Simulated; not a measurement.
# VCrC2: what a guessed cell relaxes into, part 2 of 2

Aim: relax a trial structure of VCrC2 and see where it ends.

DFT PBE, scalar-relativistic, plane waves, PAW.

### 4 Relaxation on the finer mesh

The end of the coarse run is made exact in the group found at a tolerance of 0.06 Å and reduced to its primitive cell.

input.yaml

```yaml
crystal:
  lattice:
    - [3.8461149489, 0.0, 0.0]
    - [-1.9230574744, 3.3308332516, 0.0]
    - [0.0, 0.0, 3.9038870622]
  atoms:
    - { symbol: V, position: [0.3333333333, 0.6666666667, 0.5] }
    - { symbol: Cr, position: [0.6666666667, 0.3333333333, 0.5], spin: 1.21 }
    - { symbol: C, position: [0.0, 0.0, 0.5] }
    - { symbol: C, position: [0.3333333333, 0.6666666667, 0.0] }
basis:
  ecutwfc: 420
kpoints:
  mp_grid: { grid: [12, 12, 12] }
hamiltonian:
  xc: pbe
scf:
  occupations: { method: gaussian, width: 0.1 }
output:
  forces: true
  stress: true
  eigenvalues: true
  populations: true
magnetization:
  spin_polarized: true
relax:
  adjacent_minimum: "off"
  f_tol: 0.01
  max_steps: 80
  cell: { stress_tol: 0.05 }
```

Started as:

```bash
$ dft run input.yaml --threads 1 --pin off --max-ram 2560MiB --backend cpu --events-out ev --progress --plain --runs-dir out
```

The log of the run, cut to the lines that bear on the results:

```text
Warning: RAYON_NUM_THREADS=1 ignored (pool sized by the plan → 1); use --threads N
[...]
Pseudopotentials: kind: paw
Pseudopotential: V, paw, valence charge 13, recommended cutoff 420 eV (normal), V.paw
Pseudopotential: Cr, paw, valence charge 14, recommended cutoff 420 eV (normal), Cr.paw
Pseudopotential: C, paw, valence charge 4, recommended cutoff 420 eV (normal), C.paw
Functional definition: PBE
[...]
Crystal: 4 atoms, lattice volume = 50.012 Å³
Basis set: ecut = 420 eV, 985 PW (Γ), exchange–correlation on 54×54×54 points (8 copies of the dense FFT grid, shifted against one another)
Bands: 23, of which v1, the nominal top of the filled ones, is band 18 counted from 1 (17 counted from 0)
Symmetry: 12 space group operations
Space group: P-6m2 (ITA 187), of the structure as read, at distance tolerance 3.7e-5 Å
Magnetic group: BNS 187.209 (UNI 1439), of the structure as read, at distance tolerance 3.7e-5 Å
[...]
--- Band table (eV; the first three rows and the last of 266) ---
[... band rows left out ...]
[...]
--- Relaxed structure (3 steps of the walk, 3 accepted, 1 SCFs on fresh bases) ---
  F+E_penalty+E_count = -6785.48641110 eV   max|allowed force component| = 3.446e-16 eV/Å   (the final SCF, on the basis selected at the relaxed cell)
  cell:  # Å, volume = 49.9862 Å³
    - [3.8465013619699953, -2.887041066710195e-11, 0.0]
    - [-1.9232506809599952, 3.3311678951718937, 0.0]
    - [0.0, 0.0, 3.9011090315146566]
  atoms:
    - { symbol: V, position: [0.3333333333333333, 0.6666666666666667, 0.5] }
    - { symbol: Cr, position: [0.6666666666666667, 0.3333333333333333, 0.5] }
    - { symbol: C, position: [-1.8503717076008884e-17, -3.238150488543893e-17, 0.5] }
    - { symbol: C, position: [0.3333333333333333, 0.6666666666666667, 0.0] }
--- Löwdin populations: 4 sites ---
  site symbol       q [e]    m [muB]
     0      V     12.3338     0.0059
     1     Cr     13.3888     1.3176
     2      C      4.6015    -0.0399
     3      C      4.5299    -0.1854
  spilling = 0.004172 (of n_electrons = 35.000000)
```

Wall time 3.8 min (1 thread of Intel Xeon at 2.70GHz, shared host); peak memory 0.64 GiB.

Step by step:

```csv
step,E - E(step 1) (eV/cell),largest force component (eV/Å),pressure (GPa),volume (Å³)
1,0.0000,0.0000,-0.07,50.01
2,-0.0001,0.0000,-0.02,49.99
3,-0.0001,0.0000,0.00,49.99
4,0.0000,0.0000,0.00,49.99
```

Step 1 is the start. Step 4 repeats the geometry before it on a plane-wave basis chosen anew for that cell, so its energy need not be comparable with the rows above.

|  | before | after | change |
| --- | --- | --- | --- |
| a (Å) | 3.846 | 3.847 | 0.0 % |
| b (Å) | 3.846 | 3.847 | 0.0 % |
| c (Å) | 3.904 | 3.901 | -0.1 % |
| volume (Å³/atom) | 12.50 | 12.50 | -0.1 % |
| shortest distance (Å) | 1.952 | 1.951 | -0.1 % |
| space group (0.01 Å) | P-6m2 | P-6m2 | same |

Forces and stress were held to the start's 12 operations: a distortion of lower symmetry was not tested.

Site by site:

```csv
atom,moment in the atom's sphere (μB),Löwdin electrons
V1,0.00,12.33
Cr2,1.12,13.39
C3,-0.04,4.60
C4,-0.11,4.53
```

### 5 A run with other settings

input.yaml

```yaml
crystal:
  lattice:
    - [3.846501362, 0.0, 0.0]
    - [-1.923250681, 3.3311678952, 0.0]
    - [0.0, 0.0, 3.9011090315]
  atoms:
    - { symbol: V, position: [0.3333333333, 0.6666666667, 0.5] }
    - { symbol: Cr, position: [0.6666666667, 0.3333333333, 0.5], spin: 1.21 }
    - { symbol: C, position: [0.0, 0.0, 0.5] }
    - { symbol: C, position: [0.3333333333, 0.6666666667, 0.0] }
basis:
  ecutwfc: 420
kpoints:
  mp_grid: { grid: [12, 12, 12] }
hamiltonian:
  xc: pbe
scf:
  occupations: { method: gaussian, width: 0.1 }
  max_iter: 1
output:
  forces: true
  eigenvalues: true
  stress: true
magnetization:
  spin_polarized: true
```

Started as:

```bash
$ dft run input.yaml --threads 1 --pin off --max-ram 2560MiB --backend cpu --events-out ev --progress --plain --runs-dir out
```

The log of the run:

```text
Warning: RAYON_NUM_THREADS=1 ignored (pool sized by the plan → 1); use --threads N
[... 10 set-up lines as earlier in the session ...]
Crystal: 4 atoms, lattice volume = 49.986 Å³
Basis set: ecut = 420 eV, 985 PW (Γ), exchange–correlation on 54×54×54 points (8 copies of the dense FFT grid, shifted against one another)
Bands: 23, of which v1, the nominal top of the filled ones, is band 18 counted from 1 (17 counted from 0)
[... 2 set-up lines as earlier in the session ...]
Magnetic group: BNS 187.209 (UNI 1439), of the structure as read, at distance tolerance 3.7e-5 Å
k-points: 133 of 1728 (time reversal used)
[... 8 set-up lines as earlier in the session ...]
Starting moments: Σ|m| = 1.21 μB on 1 of 4 sites
[... 2 set-up lines as earlier in the session ...]
SCF iter   1: F=—  HF=-6787.753796 eV  |F-HF|=—  |Δ(HF+E_count)|=         —  Δρ=1.11e-1 (↑1.11e-1 ↓9.32e-2)  dr2=2.83e1  dr2_m=1.87e-1  M=0.621 μB ∫|m|=0.830 μB  β_m=0.30  ethr=3.10e-3  ⟨swp⟩=4.4  Hψ=55644  notcnv=0
Mixer restart at iter 1: flushing history
preconditioner: auto → Kerker (q_TF=auto, 2.571 Å⁻¹)  [metal: Δε(μ)=0.011 eV  Ē_g=5.787 eV  σ=0.100 eV  W_gap=0.06  n_scr=20 (ndim 8)  ℏωp=22.9 eV  f_vac=0.000  D(μ)=3.76/eV (n_scr^D=40)]
spin=Collinear: Kerker preconditioning applied to the charge; magnetization (m = ρ↑ − ρ↓) channel mixes plain (no charge-response kernel on spin).
Error: did not converge after 1 iterations: dr2 = 2.83e1 (threshold 1.00e-7), under the density mixer `msr1`, which `scf.mixing.algorithm: auto` chose by the deck's other keys (type `scf.mixing.algorithm: msr1` to keep it); raise `scf.max_iter`, which need not help a stalled SCF, or adjust the mixing (`scf.mixing`) or, under a smearing, its width (`scf.occupations.width`, in either direction: another width is another result); this SCF holds its density and magnetisation to the symmetry operations that it keeps, and cannot end on a state that breaks one of them: if the state sought breaks one, re-run with `crystal.symmetry.detect: false`, without `crystal.symmetry.time_reversal: true`, on a non-collinear deck whose state breaks time reversal, with `crystal.symmetry.time_reversal: false` beside it (there exact exchange or a DFT+U term alone can polarise the run; a magnetic state wants starting moments), where the deck allows it (that run may end on another state, and need not converge either); the iterations of this SCF solved its open shells (`scf.mixing.spin_hold`): under `scf.lower_state_search: off` none does, but the run then seeks no lower state either and can end higher; this run sums exchange and correlation on more points than the dense box has (`basis.xc_grid`), where a deck that converges on the dense box may not converge: try another level (where the key is left out runs that use forces, runs that use the stress, dielectric runs by a finite field, finite-displacement phonons, runs of phonons.displacement_patterns under a GGA or a meta-GGA, phonons by method: dfpt, dielectric runs by the response, runs on support functions, runs on PAW files under a meta-GGA or a hybrid on one, runs at kind: all_electron or under a hybrid on a GGA, runs under a text's formulas of a gradient, and runs on PAW files that evaluate rPW86 or Becke's exchange or LYP's correlation can take a finer level, which can go by the root key accuracy; a number is taken as typed), or, where it is served, `1`, the dense box, on which forces and the stress change with where the atoms sit on the grid; a lower level also moves a field's Born charges, by the response (dielectric, § Limitations, in the input reference) or by a finite field; under a meta-GGA, try another mixer (`scf.mixing.algorithm: anderson` or `broyden`); mind that the stability of the state on which such a run converges can go unchecked at the default of `scf.lower_state_search`; see `basis.xc_grid`, Limitations — the other mixer that `auto` picks from is left to try (`scf.mixing.algorithm: broyden`); it can need more iterations, either can converge an SCF that the other leaves open, and the two can end on different states; the input reference at `scf.mixing.algorithm` says more, and from which start to try it
```

Wall time 14 s (1 thread of Intel Xeon at 2.70GHz, shared host); peak memory 0.55 GiB.

Residual by cycle in both runs. The quantity is the density residual dr2, in eV.

```csv
cycle,this run,step 4
1,28.3,27.1
3,-,1.43
4,-,0.517
6,-,0.0239
8,-,0.0127
9,-,0.00427
11,-,2.3e-4
12,-,8.0e-6
14,-,2.6e-6
16,-,2.2e-8
17,-,8.5e-8
19,-,3.0e-9
```

### 6 Why it ended so

After 1 cycle the loop was ended unconverged. The density residual dr2 stood at 28.3 eV (threshold 1.0e-7). Its last energy is not a result.

The suspect setting: scf.max_iter is 1. The limit on iterations ended the loop before it was done.

The cure: delete scf.max_iter (the default then holds).

### 7 What came out

What follows sums up all 2 parts. Changes of volume or cell count from the first structure of part 1.

| quantity | value |
| --- | --- |
| symmetry at the end (tolerance 0.05 Å) | space group P-6m2 (No. 187) |
| conventional cell | a = 3.847 Å, b = 3.847 Å, c = 3.901 Å, α = 90.00°, β = 90.00°, γ = 120.00° |
| volume | 12.50 Å³/atom |
| energy over the elements | +1.64 eV/atom |
| gap on the mesh | none (metal) |
| total moment | 1.12 μB/cell |

**Reading.** The space group P-6m2 (No. 187) is kept, and the volume per atom shrinks by 10.7 % from the first guess. The formation energy is positive, so the separate elements lie lower. No finished test with a distortion of lower symmetry is shown, so the end may be a saddle point. Other magnetic orders were not searched.
